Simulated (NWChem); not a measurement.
1-butanol (C$_{4}$H$_{10}$O); SMILES OCCCC

```xyz
15

C      0.3373    -2.5111     0.0000
C     -0.5080    -1.2329    -0.0016
C      0.3407     0.0444     0.0003
C     -0.4956     1.3176    -0.0006
O      0.3932     2.4296     0.0008
H      0.9856    -2.5576    -0.8835
H     -0.2934    -3.4075    -0.0010
H      0.9825    -2.5575     0.8858
H     -1.1708    -1.2334     0.8757
H     -1.1671    -1.2332    -0.8816
H      0.9959     0.0604     0.8815
H      0.9988     0.0610    -0.8788
H     -1.1521     1.3327     0.8863
H     -1.1498     1.3330    -0.8892
H     -0.1398     3.2388     0.0025
```
Atoms are numbered in this order, from 1.

All runs: NWChem. Pople sets run with spherical d functions. The geometry was optimised at B3LYP/6-31G* (spherical d). Vzz is the largest principal value of the second derivative of the potential at the nucleus (NWChem prints the opposite sign); η is the asymmetry. Non-relativistic.

```
level                  Vzz O5 (a.u.)  η O5  relative time
---------------------  -------------  ----  -------------
CAM-B3LYP/6-31G*              -1.908  0.79              6
CAM-B3LYP/def2-SVP            -1.935  0.83              7
Hartree-Fock/def2-SVP         -2.003  0.85              1
Hartree-Fock/6-31G*           -1.969  0.81              1
```

The last column is a rough cost ratio, cheapest run = 1.
